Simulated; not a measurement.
# Sr2Re: a trial structure relaxed, part 3 of 3

Where does Sr2Re go from the start given, AlB2 type (P6/mmm, No. 191)?

DFT PBE, scalar-relativistic, plane waves, PAW. The steps go on from the part before.

### Step 4. A loose first relaxation

The input, input.yaml:

```yaml
crystal:
  lattice:
    - [5.4998786, 0.0, 0.0]
    - [-2.7499393, 4.7630345853, 0.0]
    - [0.0, 0.0, 2.9317706313]
  atoms:
    - { symbol: Sr, position: [0.3333333333, 0.6666666667, 0.5] }
    - { symbol: Sr, position: [0.6666666667, 0.3333333333, 0.5] }
    - { symbol: Re, position: [0.0, 0.0, 0.0] }
basis:
  ecutwfc: 420
kpoints:
  mp_grid: { grid: [6, 6, 6] }
hamiltonian:
  xc: pbe
scf:
  occupations: { method: gaussian, width: 0.1 }
  lower_state_search: "off"
output:
  forces: true
  stress: true
  eigenvalues: true
relax:
  adjacent_minimum: "off"
  f_tol: 0.04
  max_steps: 70
  cell: { stress_tol: 0.4 }
```

Command:

```bash
$ dft run input.yaml --threads 1 --pin off --max-ram 2560MiB --backend cpu --events-out ev --progress --plain --runs-dir out
```

Standard output, shortened:

```text
Warning: RAYON_NUM_THREADS=1 ignored (pool sized by the plan → 1); use --threads N
[...]
Pseudopotentials: kind: paw
Pseudopotential: Sr, paw, valence charge 10, recommended cutoff 420 eV (normal), Sr.paw
Pseudopotential: Re, paw, valence charge 15, recommended cutoff 420 eV (normal), Re.paw
Functional definition: PBE
[...]
Crystal: 3 atoms, lattice volume = 76.801 Å³
[...]
  F+E_penalty+E_count = -17953.03120985 eV   max|allowed force component| = 7.401e-17 eV/Å   (the final SCF, on the basis selected at the relaxed cell)
  cell:  # Å, volume = 77.5591 Å³
    - [5.525781804727332, 0.0, 0.0]
    - [-2.762890902363666, 4.785467418663693, 0.0]
    - [0.0, 0.0, 2.9330191506778043]
  atoms:
    - { symbol: Sr, position: [0.3333333333333333, 0.6666666666666666, 0.5] }
    - { symbol: Sr, position: [0.6666666666666666, 0.3333333333333333, 0.5] }
    - { symbol: Re, position: [2.7935070890699195e-37, -5.391324682867869e-35, 0.0] }
```

It took 9.8 s on 1 thread of Intel Xeon Platinum 8259CL at 2.50GHz (Skylake/Cascade Lake), shared host; peak memory 0.42 GiB.

Step by step:

```csv
step,E - E(step 1) (eV/cell),largest force component (eV/Å),pressure (GPa),volume (Å³)
1,0.0000,0.0000,0.36,76.80
2,-0.0005,0.0000,-0.16,77.56
3,-0.0006,0.0000,-0.16,77.56
```

Step 1 is the start. Step 3 repeats the geometry before it on a plane-wave basis chosen anew for that cell, so its energy need not be comparable with the rows above.

|  | before | after | change |
| --- | --- | --- | --- |
| a (Å) | 5.500 | 5.526 | +0.5 % |
| b (Å) | 5.500 | 5.526 | +0.5 % |
| c (Å) | 2.932 | 2.933 | 0.0 % |
| volume (Å³/atom) | 25.60 | 25.85 | +1.0 % |
| shortest distance (Å) | 2.932 | 2.933 | 0.0 % |
| space group (0.01 Å) | P6/mmm | P6/mmm | same |

The run keeps the 24 symmetry operations of the start, so it could not have lowered the symmetry.

### Step 5. Full relaxation

The input, input.yaml:

```yaml
crystal:
  lattice:
    - [5.5257818047, 0.0, 0.0]
    - [-2.7628909024, 4.7854674187, 0.0]
    - [0.0, 0.0, 2.9330191507]
  atoms:
    - { symbol: Sr, position: [0.3333333333, 0.6666666667, 0.5] }
    - { symbol: Sr, position: [0.6666666667, 0.3333333333, 0.5] }
    - { symbol: Re, position: [0.0, 0.0, 0.0] }
basis:
  ecutwfc: 420
kpoints:
  mp_grid: { grid: [12, 12, 16] }
hamiltonian:
  xc: pbe
scf:
  occupations: { method: gaussian, width: 0.1 }
output:
  forces: true
  stress: true
  eigenvalues: true
relax:
  adjacent_minimum: "off"
  f_tol: 0.01
  max_steps: 80
  cell: { stress_tol: 0.05 }
```

Command:

```bash
$ dft run input.yaml --threads 1 --pin off --max-ram 2560MiB --backend cpu --events-out ev --progress --plain --runs-dir out
```

Standard output, shortened:

```text
Warning: RAYON_NUM_THREADS=1 ignored (pool sized by the plan → 1); use --threads N
[...]
[... 4 set-up lines as earlier in the session ...]
[...]
Crystal: 3 atoms, lattice volume = 77.559 Å³
[...]
  cell:  # Å, volume = 77.0505 Å³
    - [5.510292893371448, 2.8786610303500864e-11, -2.0151326608837197e-30]
    - [-2.7551464467106537, 4.772053627938137, -3.336554554860257e-19]
    - [-1.280425936391393e-33, -2.0449785884259131e-19, 2.9301887625542684]
  atoms:
    - { symbol: Sr, position: [0.33333333333333326, 0.6666666666666666, 0.49999999999999994] }
    - { symbol: Sr, position: [0.6666666666666666, 0.3333333333333333, 0.49999999999999994] }
    - { symbol: Re, position: [-1.0623192133771284e-35, -1.2967958450729847e-34, -2.3182538441796384e-69] }
```

Run time: 85 s. Hardware: 1 thread of Intel Xeon Platinum 8259CL at 2.50GHz (Skylake/Cascade Lake), shared host; peak memory 0.58 GiB.

Relaxation path:

```csv
step,E - E(step 1) (eV/cell),largest force component (eV/Å),pressure (GPa),volume (Å³)
1,0.0000,0.0000,-0.34,77.56
2,-0.0006,0.0000,0.14,76.84
3,-0.0007,0.0000,0.00,77.05
4,-0.0006,0.0000,0.00,77.05
```

Step 1 is the start. Step 4 repeats the geometry before it on a plane-wave basis chosen anew for that cell, so its energy need not be comparable with the rows above.

|  | before | after | change |
| --- | --- | --- | --- |
| a (Å) | 5.526 | 5.510 | -0.3 % |
| b (Å) | 5.526 | 5.510 | -0.3 % |
| c (Å) | 2.933 | 2.930 | -0.1 % |
| volume (Å³/atom) | 25.85 | 25.68 | -0.7 % |
| shortest distance (Å) | 2.933 | 2.930 | -0.1 % |
| space group (0.01 Å) | P6/mmm | P6/mmm | same |

Forces and stress were held to the start's 24 operations: a distortion of lower symmetry was not tested.

### Step 6. A further run, with the input changed

The input, input.yaml:

```yaml
crystal:
  lattice:
    - [5.5102928934, 0.0, 0.0]
    - [-2.7551464467, 4.7720536279, 0.0]
    - [0.0, 0.0, 2.9301887626]
  atoms:
    - { symbol: Sr, position: [0.3333333333, 0.6666666667, 0.5] }
    - { symbol: Sr, position: [0.6666666667, 0.3333333333, 0.5] }
    - { symbol: Re, position: [0.0, 0.0, 0.0] }
basis:
  ecutwfc: 420
kpoints:
  mp_grid: { grid: [12, 12, 16] }
hamiltonian:
  xc: pbe
  hubbard: { sites: [{ species: Sr, l: f, u_eff: 30.0 }] }
scf:
  occupations: { method: gaussian, width: 0.1 }
  max_iter: 75
output:
  forces: true
  eigenvalues: true
  stress: true
```

Command:

```bash
$ dft run input.yaml --threads 1 --pin off --max-ram 2560MiB --backend cpu --events-out ev --progress --plain --runs-dir out
```

Standard output:

```text
Error: inconsistent input (hamiltonian.hubbard.sites[].l, hamiltonian.hubbard.sites[].shell): the file of Sr doesn't list 4f, and it can't be added: PBE doesn't bind the shell 4f of the free atom, whose level lies at +0.95 eV. Type an atom or ion with it (hamiltonian.pseudopotentials.projection_atoms), take another file or name another shell
```

Run time: 0.25 s. Hardware: 1 thread of Intel Xeon Platinum 8259CL at 2.50GHz (Skylake/Cascade Lake), shared host; peak memory 0.1 GiB.

### Step 7. What went wrong

The run ended at the input check. The line that matters: «inconsistent input (hamiltonian.hubbard.sites[].l, hamiltonian.hubbard.sites[].shell): the file of Sr doesn't list 4f, and it can't be added: PBE doesn't bind the shell 4f of the free atom, whose level lies at +0.95 eV ...»

In the input, hamiltonian.hubbard.sites is [{species: Sr, l: f, u_eff: 30.0}]. The Hubbard term names a species or shell that the system's potentials don't have.

Fix: delete hamiltonian.hubbard.sites.

### Step 8. Results

This closing draws on all 3 parts. Changes of volume or cell count from the first structure of part 1.

Formation energies count from the elements, computed with the same settings in runs not shown here.

```
                          quantity                                                                       value
                              cell  a = 5.510 Å, b = 5.510 Å, c = 2.930 Å, α = 90.00°, β = 90.00°, γ = 120.00°
                       space group                                                            P6/mmm (No. 191)
                            volume                                                               25.68 Å³/atom
                   gap on the mesh                                                                none (metal)
formation energy from the elements                                                              +1.145 eV/atom
```

**Reading.** The space group stayed P6/mmm, and from the first guess the volume went from 24.86 to 25.68 Å³/atom. The formation energy of +1.15 eV/atom is positive, so the elements lie lower than this structure; another structure of the compound can lie lower. Spin-orbit coupling is left out for Re.
